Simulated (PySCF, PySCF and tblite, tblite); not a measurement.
# C₇H₁₁F: conformers and averaged spectra, part 3 of 3

PySCF and tblite. Atoms count from 0. Earlier steps stand in the parts before.

## Step 12: Shieldings, conformer 1: PBE0/pcSseg-1 in tetrahydrofuran

The job: settings as JSON, then the geometry in Å.

```
{"job": {"xc": "PBE0", "basis": "pcSseg-1", "solvent": "tetrahydrofuran", "kind": "nmr", "pop": false}, "charge": 0, "multiplicity": 1}
C      2.198317     1.074874     0.204608
C      1.057362     0.521121    -0.216073
C      0.913636    -0.946326    -0.512397
C     -0.234125    -1.555386     0.296114
C     -1.529901    -0.778819     0.091732
C     -1.342785     0.688510     0.420987
F     -2.512179     1.373312     0.164742
C     -0.213453     1.306546    -0.389301
H      3.106370     0.478298     0.331713
H      2.263802     2.143896     0.427415
H      0.692747    -1.071821    -1.588879
H      1.857772    -1.475342    -0.314569
H     -0.377981    -2.611801     0.020596
H      0.036208    -1.544199     1.366212
H     -2.344483    -1.191174     0.707538
H     -1.855866    -0.850927    -0.961156
H     -1.122060     0.802741     1.498696
H     -0.078476     2.360547    -0.105558
H     -0.524712     1.285201    -1.449882
```

The program printed:

```text
coarse grid: 15512 points
cycle   1  E = -372.6196446876  dE =  9.178e-01  |g| = 5.385e-01  |ddm| = 3.803e+00
cycle   2  E = -372.6057135314  dE =  1.393e-02  |g| = 6.490e-01  |ddm| = 9.086e-01
cycle   3  E = -372.6788482499  dE = -7.313e-02  |g| = 6.536e-02  |ddm| = 4.987e-01
cycle   4  E = -372.6794607023  dE = -6.125e-04  |g| = 3.258e-02  |ddm| = 7.317e-02
cycle   5  E = -372.6796858394  dE = -2.251e-04  |g| = 7.005e-03  |ddm| = 3.311e-02
cycle   6  E = -372.6796945134  dE = -8.674e-06  |g| = 3.461e-03  |ddm| = 8.097e-03
cycle   7  E = -372.6796974009  dE = -2.888e-06  |g| = 3.988e-04  |ddm| = 2.572e-03
final grid: 149152 points
cycle   8  E = -372.7366501913  dE = -5.216e-05  |g| = 8.712e-03  |ddm| = 3.647e-02
cycle   9  E = -372.7366401635  dE =  1.003e-05  |g| = 1.140e-02  |ddm| = 1.731e-02
cycle  10  E = -372.7366686982  dE = -2.853e-05  |g| = 1.425e-03  |ddm| = 9.754e-03
cycle  11  E = -372.7366690747  dE = -3.765e-07  |g| = 3.152e-04  |ddm| = 1.272e-03
cycle  12  E = -372.7366690947  dE = -1.996e-08  |g| = 1.296e-04  |ddm| = 2.966e-04
cycle  13  E = -372.7366690983  dE = -3.605e-09  |g| = 2.963e-05  |ddm| = 1.150e-04
cycle  14  E = -372.7366690985  dE = -1.735e-10  |g| = 4.749e-06  |ddm| = 2.966e-05
converged SCF energy = -372.7366690985

GIAO shielding tensors (ppm)
atom      isotropic    diamagn.    paramagn.     s11        s22        s33       span
  0 C       67.285     251.571    -184.286    -34.755     96.612    139.998    174.753
  1 C       28.498     262.724    -234.226    -95.070     24.812    155.752    250.822
  2 C      148.096     245.627     -97.531    141.990    144.514    157.785     15.795
  3 C      158.531     247.274     -88.743    150.546    156.298    168.750     18.204
  4 C      149.765     248.472     -98.707    139.940    150.199    159.155     19.215
  5 C       91.629     245.408    -153.779     56.961     73.478    144.447     87.486
  6 F      375.296     472.011     -96.715    354.558    374.603    396.728     42.171
  7 C      139.861     246.390    -106.528    124.799    139.731    155.055     30.256
  8 H       26.074      30.128      -4.054     22.980     24.540     30.703      7.722
  9 H       26.083      30.049      -3.966     23.007     24.572     30.670      7.663
 10 H       29.330      29.640      -0.310     26.314     27.121     34.555      8.241
 11 H       29.142      30.873      -1.731     24.980     27.893     34.554      9.573
 12 H       29.485      28.941       0.544     24.253     27.539     36.663     12.410
 13 H       30.082      30.496      -0.413     25.980     28.531     35.736      9.756
 14 H       29.195      28.991       0.203     24.863     27.574     35.148     10.285
 15 H       29.864      30.163      -0.299     26.796     28.497     34.299      7.503
 16 H       26.989      30.392      -3.403     24.391     27.650     28.926      4.535
 17 H       28.606      30.790      -2.184     24.821     28.003     32.995      8.173
 18 H       29.124      29.652      -0.528     26.972     27.353     33.046      6.074
```

Wall time 42 s (1 thread of Intel Xeon at 2.70GHz, shared host); peak memory 1.2 GiB.

Key values: HOMO -7.19 eV, LUMO 0.27 eV; dipole 2.11 D.

## Step 13: Shieldings, conformer 2: PBE0/pcSseg-1 in tetrahydrofuran

The job: settings as JSON, then the geometry in Å.

```
{"job": {"xc": "PBE0", "basis": "pcSseg-1", "solvent": "tetrahydrofuran", "kind": "nmr", "pop": false}, "charge": 0, "multiplicity": 1}
C      2.406186     0.465184     0.152022
C      1.096677     0.302890     0.359367
C      0.496405    -0.977107     0.873032
C     -0.620012    -1.470786    -0.049844
C     -1.670624    -0.389102    -0.271153
C     -1.044132     0.884316    -0.810106
F     -0.538244     0.624159    -2.072765
C      0.090672     1.384748     0.073368
H      3.119059    -0.336282     0.365582
H      2.808575     1.403887    -0.238972
H      1.274863    -1.745111     0.993814
H      0.068859    -0.791820     1.877120
H     -0.186657    -1.747227    -1.024279
H     -1.086892    -2.377757     0.364838
H     -2.181262    -0.149636     0.677794
H     -2.445958    -0.730262    -0.974844
H     -1.808238     1.673107    -0.924522
H     -0.356822     1.731092     1.023042
H      0.567740     2.254959    -0.400953
```

The program printed:

```text
coarse grid: 15512 points
cycle   1  E = -372.6168605038  dE =  9.123e-01  |g| = 5.519e-01  |ddm| = 3.813e+00
cycle   2  E = -372.5975913778  dE =  1.927e-02  |g| = 6.833e-01  |ddm| = 9.210e-01
cycle   3  E = -372.6796771090  dE = -8.209e-02  |g| = 6.708e-02  |ddm| = 5.107e-01
cycle   4  E = -372.6803421698  dE = -6.651e-04  |g| = 3.055e-02  |ddm| = 6.882e-02
cycle   5  E = -372.6805341537  dE = -1.920e-04  |g| = 5.672e-03  |ddm| = 2.910e-02
cycle   6  E = -372.6805392811  dE = -5.127e-06  |g| = 2.867e-03  |ddm| = 7.304e-03
final grid: 149152 points
cycle   7  E = -372.7365678052  dE = -4.023e-05  |g| = 1.135e-02  |ddm| = 3.304e-02
cycle   8  E = -372.7365298583  dE =  3.795e-05  |g| = 1.717e-02  |ddm| = 2.446e-02
cycle   9  E = -372.7365995878  dE = -6.973e-05  |g| = 1.807e-03  |ddm| = 1.471e-02
cycle  10  E = -372.7366003666  dE = -7.788e-07  |g| = 2.746e-04  |ddm| = 1.438e-03
cycle  11  E = -372.7366003828  dE = -1.616e-08  |g| = 1.108e-04  |ddm| = 2.758e-04
cycle  12  E = -372.7366003848  dE = -2.078e-09  |g| = 3.140e-05  |ddm| = 9.768e-05
cycle  13  E = -372.7366003850  dE = -1.646e-10  |g| = 5.013e-06  |ddm| = 3.077e-05
converged SCF energy = -372.7366003850

GIAO shielding tensors (ppm)
atom      isotropic    diamagn.    paramagn.     s11        s22        s33       span
  0 C       67.386     251.301    -183.915    -35.476     98.186    139.448    174.924
  1 C       28.506     261.412    -232.905    -96.357     18.705    163.170    259.527
  2 C      147.288     245.208     -97.919    141.409    143.630    156.826     15.417
  3 C      160.241     246.179     -85.938    151.004    156.738    172.981     21.977
  4 C      151.824     248.592     -96.768    142.124    153.870    159.478     17.354
  5 C       94.152     242.402    -148.250     60.357     77.608    144.493     84.136
  6 F      388.495     477.173     -88.678    333.548    400.897    431.039     97.491
  7 C      141.997     246.647    -104.650    134.932    140.858    150.201     15.269
  8 H       26.057      30.038      -3.981     22.852     24.699     30.620      7.769
  9 H       26.114      30.060      -3.945     22.947     24.747     30.649      7.701
 10 H       28.962      30.690      -1.728     24.816     27.768     34.303      9.487
 11 H       29.143      29.400      -0.257     25.885     27.251     34.293      8.408
 12 H       29.583      30.271      -0.688     26.109     28.256     34.384      8.274
 13 H       29.693      28.963       0.730     24.442     27.766     36.871     12.430
 14 H       29.810      29.974      -0.164     26.545     27.558     35.328      8.783
 15 H       29.312      28.859       0.453     25.113     27.207     35.617     10.504
 16 H       26.438      28.802      -2.364     23.664     25.332     30.318      6.654
 17 H       29.026      29.584      -0.558     26.293     26.707     34.077      7.784
 18 H       28.698      30.648      -1.950     25.054     27.821     33.219      8.165
```

Run time: 42 s. Hardware: 1 thread of Intel Xeon at 2.70GHz, shared host; peak memory 1.1 GiB.

This run: HOMO -7.11 eV, LUMO 0.35 eV; dipole 2.48 D.

## Step 14: The ensemble: properties at PBE0/pcSseg-1 in tetrahydrofuran

The job: settings as JSON, then the geometry in Å.

```
{"job": {"study": "conf", "smiles": "C=C1CCC[C@H](F)C1", "search": {"seed": 4799, "n_embed": 90, "ff_keep": 14, "window": 3.0, "nmax": 8, "temps": [180, 230, 298.15, 330, 400], "t_ref": 298.15, "order": 0.0005, "geom": true}, "level": {"nmr": {"xc": "PBE0", "basis": "pcSseg-1", "solvent": "tetrahydrofuran"}, "change": "PBE0/pcSseg-1; solvent tetrahydrofuran", "top": 4}, "kind": "conf"}, "charge": 0, "multiplicity": 1}
C      2.198317     1.074874     0.204608
C      1.057362     0.521121    -0.216073
C      0.913636    -0.946326    -0.512397
C     -0.234125    -1.555386     0.296114
C     -1.529901    -0.778819     0.091732
C     -1.342785     0.688510     0.420987
F     -2.512179     1.373312     0.164742
C     -0.213453     1.306546    -0.389301
H      3.106370     0.478298     0.331713
H      2.263802     2.143896     0.427415
H      0.692747    -1.071821    -1.588879
H      1.857772    -1.475342    -0.314569
H     -0.377981    -2.611801     0.020596
H      0.036208    -1.544199     1.366212
H     -2.344483    -1.191174     0.707538
H     -1.855866    -0.850927    -0.961156
H     -1.122060     0.802741     1.498696
H     -0.078476     2.360547    -0.105558
H     -0.524712     1.285201    -1.449882
```

The program printed:

```text
conformer  sym    E(xTB)   E(DFT)   G(298.15 K)  weight  dipole/D
    1     C1      0.000    0.000    0.000   0.5105    2.108
    2     C1      0.988    0.007    0.025   0.4895    2.481

mean shielding (ppm) by class
class atoms           180 K      230 K   298.15 K      330 K      400 K
  0 C  0             67.336     67.335     67.334     67.334     67.333
  1 C  1             28.502     28.502     28.502     28.502     28.502
  2 C  2            147.686    147.693    147.701    147.704     147.71
  3 C  3            159.399    159.385    159.368    159.362    159.349
  4 C  4             150.81    150.793    150.773    150.765     150.75
  5 C  5             92.909     92.888     92.864     92.854     92.836
  6 F  6            381.993    381.884    381.757    381.706    381.608
  7 C  7            140.945    140.928    140.907    140.899    140.883
  8 H  8             26.066     26.066     26.066     26.066     26.066
  9 H  9             26.099     26.099     26.098     26.098     26.098
 10 H  10            29.144     29.147      29.15     29.152     29.154
 11 H  11            29.143     29.143     29.143     29.143     29.143
 12 H  12            29.535     29.534     29.533     29.533     29.532
 13 H  13            29.885     29.888     29.892     29.893     29.896
 14 H  14            29.507     29.502     29.496     29.494     29.489
 15 H  15            29.584     29.589     29.594     29.596       29.6
 16 H  16             26.71     26.714     26.719     26.722     26.726
 17 H  17            28.819     28.816     28.812      28.81     28.807
 18 H  18            28.908     28.911     28.915     28.917      28.92
```

It took 85 s on 1 thread of Intel Xeon at 2.70GHz, shared host. This counts the runs that the step sums up.

Against the first level, at 298 K (shifts, ppm; largest changes first):

| atoms | WP04/pcSseg-1 in chloroform | PBE0/pcSseg-1 in tetrahydrofuran | change |
| --- | --- | --- | --- |
| F6 | -198.0 | -201.8 | -3.8 |
| C5 | 96.1 | 92.4 | -3.7 |
| C3 | 28.3 | 25.9 | -2.4 |
| C1 | 155.4 | 156.8 | +1.4 |
| C0 | 116.9 | 117.9 | +1.1 |
| C4 | 35.5 | 34.5 | -1.0 |
| H8 | 4.89 | 5.18 | +0.28 |
| C2 | 37.9 | 37.6 | -0.3 |
| H9 | 4.88 | 5.15 | +0.27 |
| H16 | 4.35 | 4.52 | +0.17 |

Weights: from PBE0/def2-SVPD in chloroform energies 1: 67 %, 2: 33 %; from PBE0/pcSseg-1 in tetrahydrofuran energies 1: 51 %, 2: 49 % (with a dispersion term where the level has one and the same thermal terms, so they don't follow from the SCF energies alone). Times: 5.4 min and 85 s.

## Step 15: Results

The summary covers parts 1 to 3.

| quantity | value |
| --- | --- |
| conformers | 2; the first in weight is no. 1 (C1), 67 % at 298 K |
| root-mean-square dipole | 2.33 D |
| averaged 13C shifts (WP04/pcSseg-1 in chloroform) | 155.4, 116.9, 96.1, 44.2, 37.9, 35.5, 28.3 ppm |
| averaged 1H shifts (WP04/pcSseg-1 in chloroform) | 4.89, 4.88, 4.35, 2.38, 2.24, 1.99, 1.96, 1.76, 1.64, 1.59, 1.25 ppm |
| averaged 19F shifts (WP04/pcSseg-1 in chloroform) | -198.0 ppm |

Conformer 1 leads with 67 % at 298 K, and its share goes from 75 % at 180 K to 64 % at 400 K. Among conformers over 5 %, H14 differs by 0.58 ppm, while the average moves by 0.06 ppm from 180 to 400 K. Among vicinal couplings, F6–H17 differs most between the conformers listed (4.8 for no. 1, 42.0 for no. 2; average 16.9 Hz). Between WP04/pcSseg-1 in chloroform and PBE0/pcSseg-1 in tetrahydrofuran, F6 changes most, by 3.8 ppm; the energies behind both averages, dispersion terms included where typed, rank the same conformer first.
